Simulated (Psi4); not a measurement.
# InHCl2O (SMILES [OH][In]([Cl])[Cl]) at B2PLYP/def2-SVP (core potential, density fitting for correlation)

Aim: the vertical singlet–triplet gap of InHCl2O at B2PLYP/def2-SVP (core potential, density fitting for correlation), from 2 runs. 

Program for the calculation: Psi4 1.11.

5 further runs of the same task are left out: 5 that didn't finish. Runs told in other sessions of the task aren't counted.

### Step 1. The system as given

InHCl2O has 5 atoms, charge 0, and is taken as a singlet. SMILES: `[OH][In]([Cl])[Cl]`. The shape is that of a PBE0-D4/def2-TZVP optimisation.

Bond lengths: O1–In2 1.961 Å, In2–Cl3 2.307 Å, In2–Cl4 2.290 Å, O1–H5 0.962 Å. Angles: O1–In2–Cl3 119.6°, O1–In2–Cl4 119.8°, Cl3–In2–Cl4 120.6°, In2–O1–H5 111.7°.

### Step 2. The energy at B2PLYP/def2-SVP (core potential, density fitting for correlation)

job.py reads:

```python
import psi4

psi4.set_memory('2200 MB')
psi4.set_num_threads(1)
psi4.set_output_file('psi4.out', False)

mol = psi4.geometry("""
O
In 1 1.960742
Cl 2 2.306922 1 119.62907
Cl 2 2.290407 1 119.81129 3 -179.95644
H 1 0.961872 2 111.73616 4 179.959
symmetry c1
no_reorient
no_com
""")

psi4.set_options({
    'basis': 'def2-SVP',
    'puream': True,
    'e_convergence': 1e-09,
    'd_convergence': 1e-08,
    'scf_type': 'pk',
    'dft_radial_points': 99,
    'dft_spherical_points': 590,
    'num_frozen_docc': 15,
})

E = psi4.energy("B2PLYP", molecule=mol)
print('E =', round(E, 9))
for k, v in sorted(psi4.core.scalar_variables().items()):
    print(f'{k:45s} {v:18.10f}')
```

Launch:

```sh
python job.py
```

psi4.out:

```text
[...]
    !!!  WARNING: ECP capability is in beta. Please check occupations closely.  !!!
[...]
  Running in c1 symmetry.
[...]
  Nuclear repulsion =  300.404537163060809
[...]
  Multiplicity = 1
[...]
  Nalpha       = 32
  Nbeta        = 32
[...]
    Number of basis functions: 81
[...]
   @RKS iter   1: -1185.09341813311835   -1.23641e+00   8.67539e-03 DIIS/ADIIS
[...]
   @RKS iter  12: -1185.30538159424100   -3.63798e-12   4.72419e-09 DIIS
[...]
    Orbital Energies [Eh]
    ---------------------
    Doubly Occupied:
       1A   -102.878860     2A   -102.877560     3A    -19.733531
       4A     -9.911520     5A     -9.910101     6A     -7.556519
       7A     -7.554971     8A     -7.551823     9A     -7.551430
      10A     -7.550474    11A     -7.550145    12A     -5.028964
      13A     -3.376364    14A     -3.370915    15A     -3.367744
      16A     -1.107238    17A     -0.967948    18A     -0.965267
      19A     -0.937632    20A     -0.935005    21A     -0.925610
      22A     -0.894353    23A     -0.884139    24A     -0.559092
      25A     -0.488279    26A     -0.426886    27A     -0.408143
      28A     -0.406634    29A     -0.384435    30A     -0.382340
      31A     -0.378706    32A     -0.377995
[...]
  @RKS Final Energy: -1185.30538159424100
   => Energetics <=
    Nuclear Repulsion Energy =            300.4045371630608088
    One-Electron Energy =               -2309.0179005528939342
    Two-Electron Energy =                 862.6447524975048964
    DFT Exchange-Correlation Energy =     -39.3367707019129753
    Empirical Dispersion Energy =           0.0000000000000000
    VV10 Nonlocal Energy =                  0.0000000000000000
    Total Energy =                      -1185.3053815942409983
[...]
 Multipole Moments:
 ------------------------------------------------------------------------------------
     Multipole            Electronic (a.u.)      Nuclear  (a.u.)        Total (a.u.)
 ------------------------------------------------------------------------------------
 L = 1.  Multiply by 2.5417464519 to convert [e a0] to [Debye]
 Dipole X            :          0.0169313           -0.0151847            0.0017465
 Dipole Y            :          0.8738831           -1.3496235           -0.4757405
 Dipole Z            :        -11.9645641           11.6341769           -0.3303873
 Magnitude           :                                                    0.5792131
[...]
```

The script printed:

```text
E = -1185.483595587
B2PLYP DOUBLE-HYBRID CORRECTION ENERGY             -0.1782139928
B2PLYP TOTAL ENERGY                             -1185.4835955871
CURRENT ENERGY                                  -1185.4835955871
CURRENT REFERENCE ENERGY                        -1185.3053815942
DD SOLVATION ENERGY                                 0.0000000000
DFT FUNCTIONAL TOTAL ENERGY                     -1185.3053815942
DFT TOTAL ENERGY                                -1185.4835955871
DFT VV10 ENERGY                                     0.0000000000
DFT XC ENERGY                                     -39.3367707019
DOUBLE-HYBRID CORRECTION ENERGY                    -0.1782139928
GRID ELECTRONS ALPHA                               32.0000004417
GRID ELECTRONS BETA                                32.0000004417
GRID ELECTRONS TOTAL                               64.0000008833
NUCLEAR REPULSION ENERGY                          300.4045371631
ONE-ELECTRON ENERGY                             -2309.0179005529
PCM POLARIZATION ENERGY                             0.0000000000
PE ENERGY                                           0.0000000000
SCF ITERATION ENERGY                            -1185.3053815942
SCF ITERATIONS                                     12.0000000000
SCF TOTAL ENERGY                                -1185.3053815942
TWO-ELECTRON ENERGY                               862.6447524975
XC GRID RADIAL POINTS                              99.0000000000
XC GRID SPHERICAL POINTS                          590.0000000000
XC GRID TOTAL POINTS                           277188.0000000000
```

It took 14 s on 1 thread of Intel Xeon Platinum 8175M at 2.50GHz (Skylake/Cascade Lake), shared host; peak memory 0.75 GiB.

### Step 3. The triplet, same level

job.py reads:

```python
import psi4

psi4.set_memory('2200 MB')
psi4.set_num_threads(1)
psi4.core.set_output_file('output.dat', False)

m = psi4.geometry("""
0 3
O     -0.65724675     2.85386439    -0.25927042
In    -0.16610693    -0.81806244    -0.19048439
Cl     3.25524222    -2.49557232     1.92733167
Cl    -2.98690111    -3.40453059    -2.21211340
H      0.64930990     3.72502814     0.65611291
units au
symmetry c1
""")

psi4.set_options({
    'reference': 'uks',
    'puream': True,
    'e_convergence': 1e-09,
    'd_convergence': 1e-08,
    'scf_type': 'pk',
    'dft_radial_points': 99,
    'dft_spherical_points': 590,
    'num_frozen_docc': 15,
    'maxiter': 100,
})

E, wfn = psi4.energy('b2plyp/def2-SVP', return_wfn=True)
print(f'total energy {E:.8f} hartree = {E * 27.211386:.5f} eV')
for k, v in sorted(psi4.core.scalar_variables().items()):
    print(f'{k:45s} {v:18.10f}')
```

Launch:

```sh
python job.py
```

output.dat:

```text
[...]
    !!!  WARNING: ECP capability is in beta. Please check occupations closely.  !!!
[...]
  Running in c1 symmetry.
[...]
  Nuclear repulsion =  300.404504918511520
[...]
  Multiplicity = 3
[...]
  Nalpha       = 33
  Nbeta        = 31
[...]
    Number of basis functions: 81
[...]
   @UKS iter   1: -1184.87369605097228   -1.00975e+00   8.87906e-03 DIIS/ADIIS
[...]
   @UKS iter  44: -1185.10146553560526   -3.18323e-12   5.82603e-09 DIIS
[...]
   @S^2 Observed:                2.014039980E+00
[...]
    Orbital Energies [Eh]
    ---------------------
    Alpha Occupied:
       1A   -102.944353     2A   -102.902979     3A    -19.687578
       4A     -9.978493     5A     -9.937179     6A     -7.631482
       7A     -7.618386     8A     -7.614956     9A     -7.587577
      10A     -7.577604    11A     -7.574781    12A     -4.978446
      13A     -3.322297    14A     -3.320637    15A     -3.315673
      16A     -1.071706    17A     -1.009070    18A     -0.974510
      19A     -0.886945    20A     -0.882141    21A     -0.881089
      22A     -0.876971    23A     -0.873582    24A     -0.544050
      25A     -0.508709    26A     -0.475045    27A     -0.461085
      28A     -0.445325    29A     -0.424891    30A     -0.409601
      31A     -0.388062    32A     -0.351820    33A     -0.174450
[...]
  @UKS Final Energy: -1185.10146553560526
   => Energetics <=
    Nuclear Repulsion Energy =            300.4045049185115204
    One-Electron Energy =               -2308.9043402072156823
    Two-Electron Energy =                 862.7257937039609033
    DFT Exchange-Correlation Energy =     -39.3274239508618777
    Empirical Dispersion Energy =           0.0000000000000000
    VV10 Nonlocal Energy =                  0.0000000000000000
    Total Energy =                      -1185.1014655356052572
  UHF NO Occupations:
  HONO-2 :   31  A 1.9954583
  HONO-1 :   32  A 1.0000000
[...]
 Multipole Moments:
 ------------------------------------------------------------------------------------
     Multipole            Electronic (a.u.)      Nuclear  (a.u.)        Total (a.u.)
 ------------------------------------------------------------------------------------
 L = 1.  Multiply by 2.5417464519 to convert [e a0] to [Debye]
 Dipole X            :         -1.8759004            2.6672026            0.7913021
 Dipole Y            :         10.9628084          -11.3653844           -0.4025761
 Dipole Z            :         -0.4552322            0.9433068            0.4880746
 Magnitude           :                                                    1.0131354
[...]
```

The script printed:

```text
total energy -1185.28344896 hartree = -32253.20545 eV
B2PLYP DOUBLE-HYBRID CORRECTION ENERGY             -0.1819834269
B2PLYP TOTAL ENERGY                             -1185.2834489625
CURRENT ENERGY                                  -1185.2834489625
CURRENT REFERENCE ENERGY                        -1185.1014655356
DD SOLVATION ENERGY                                 0.0000000000
DFT FUNCTIONAL TOTAL ENERGY                     -1185.1014655356
DFT TOTAL ENERGY                                -1185.2834489625
DFT VV10 ENERGY                                     0.0000000000
DFT XC ENERGY                                     -39.3274239509
DOUBLE-HYBRID CORRECTION ENERGY                    -0.1819834269
GRID ELECTRONS ALPHA                               33.0000003532
GRID ELECTRONS BETA                                31.0000005476
GRID ELECTRONS TOTAL                               64.0000009009
NUCLEAR REPULSION ENERGY                          300.4045049185
ONE-ELECTRON ENERGY                             -2308.9043402072
PCM POLARIZATION ENERGY                             0.0000000000
PE ENERGY                                           0.0000000000
SCF ITERATION ENERGY                            -1185.1014655356
SCF ITERATIONS                                     44.0000000000
SCF TOTAL ENERGY                                -1185.1014655356
TWO-ELECTRON ENERGY                               862.7257937040
XC GRID RADIAL POINTS                              99.0000000000
XC GRID SPHERICAL POINTS                          590.0000000000
XC GRID TOTAL POINTS                           277183.0000000000
```

It took 58 s on 1 thread of Intel Xeon Platinum 8175M at 2.50GHz (Skylake/Cascade Lake), shared host; peak memory 0.74 GiB.

### Step 4. Summary of results

Level: B2PLYP/def2-SVP (core potential, density fitting for correlation), 15 core orbitals frozen.

| quantity | value |
| --- | --- |
| singlet: total energy | -1185.48360 Eh |
| singlet: HOMO energy (SCF part's orbitals) | -10.29 eV |
| singlet: LUMO energy (SCF part's orbitals) | -1.11 eV |
| singlet: HOMO–LUMO gap (SCF part's orbitals) | 9.17 eV |
| triplet: total energy | -1185.28345 Eh |
| triplet: HOMO energy (SCF part's orbitals) (highest over α and β) | -4.75 eV |
| triplet: ⟨S²⟩ | 2.014 |
| vertical energy of the triplet above the singlet | 5.446 eV |

**Reading.** At this shape the triplet lies 5.45 eV (525 kJ/mol) above the singlet. 
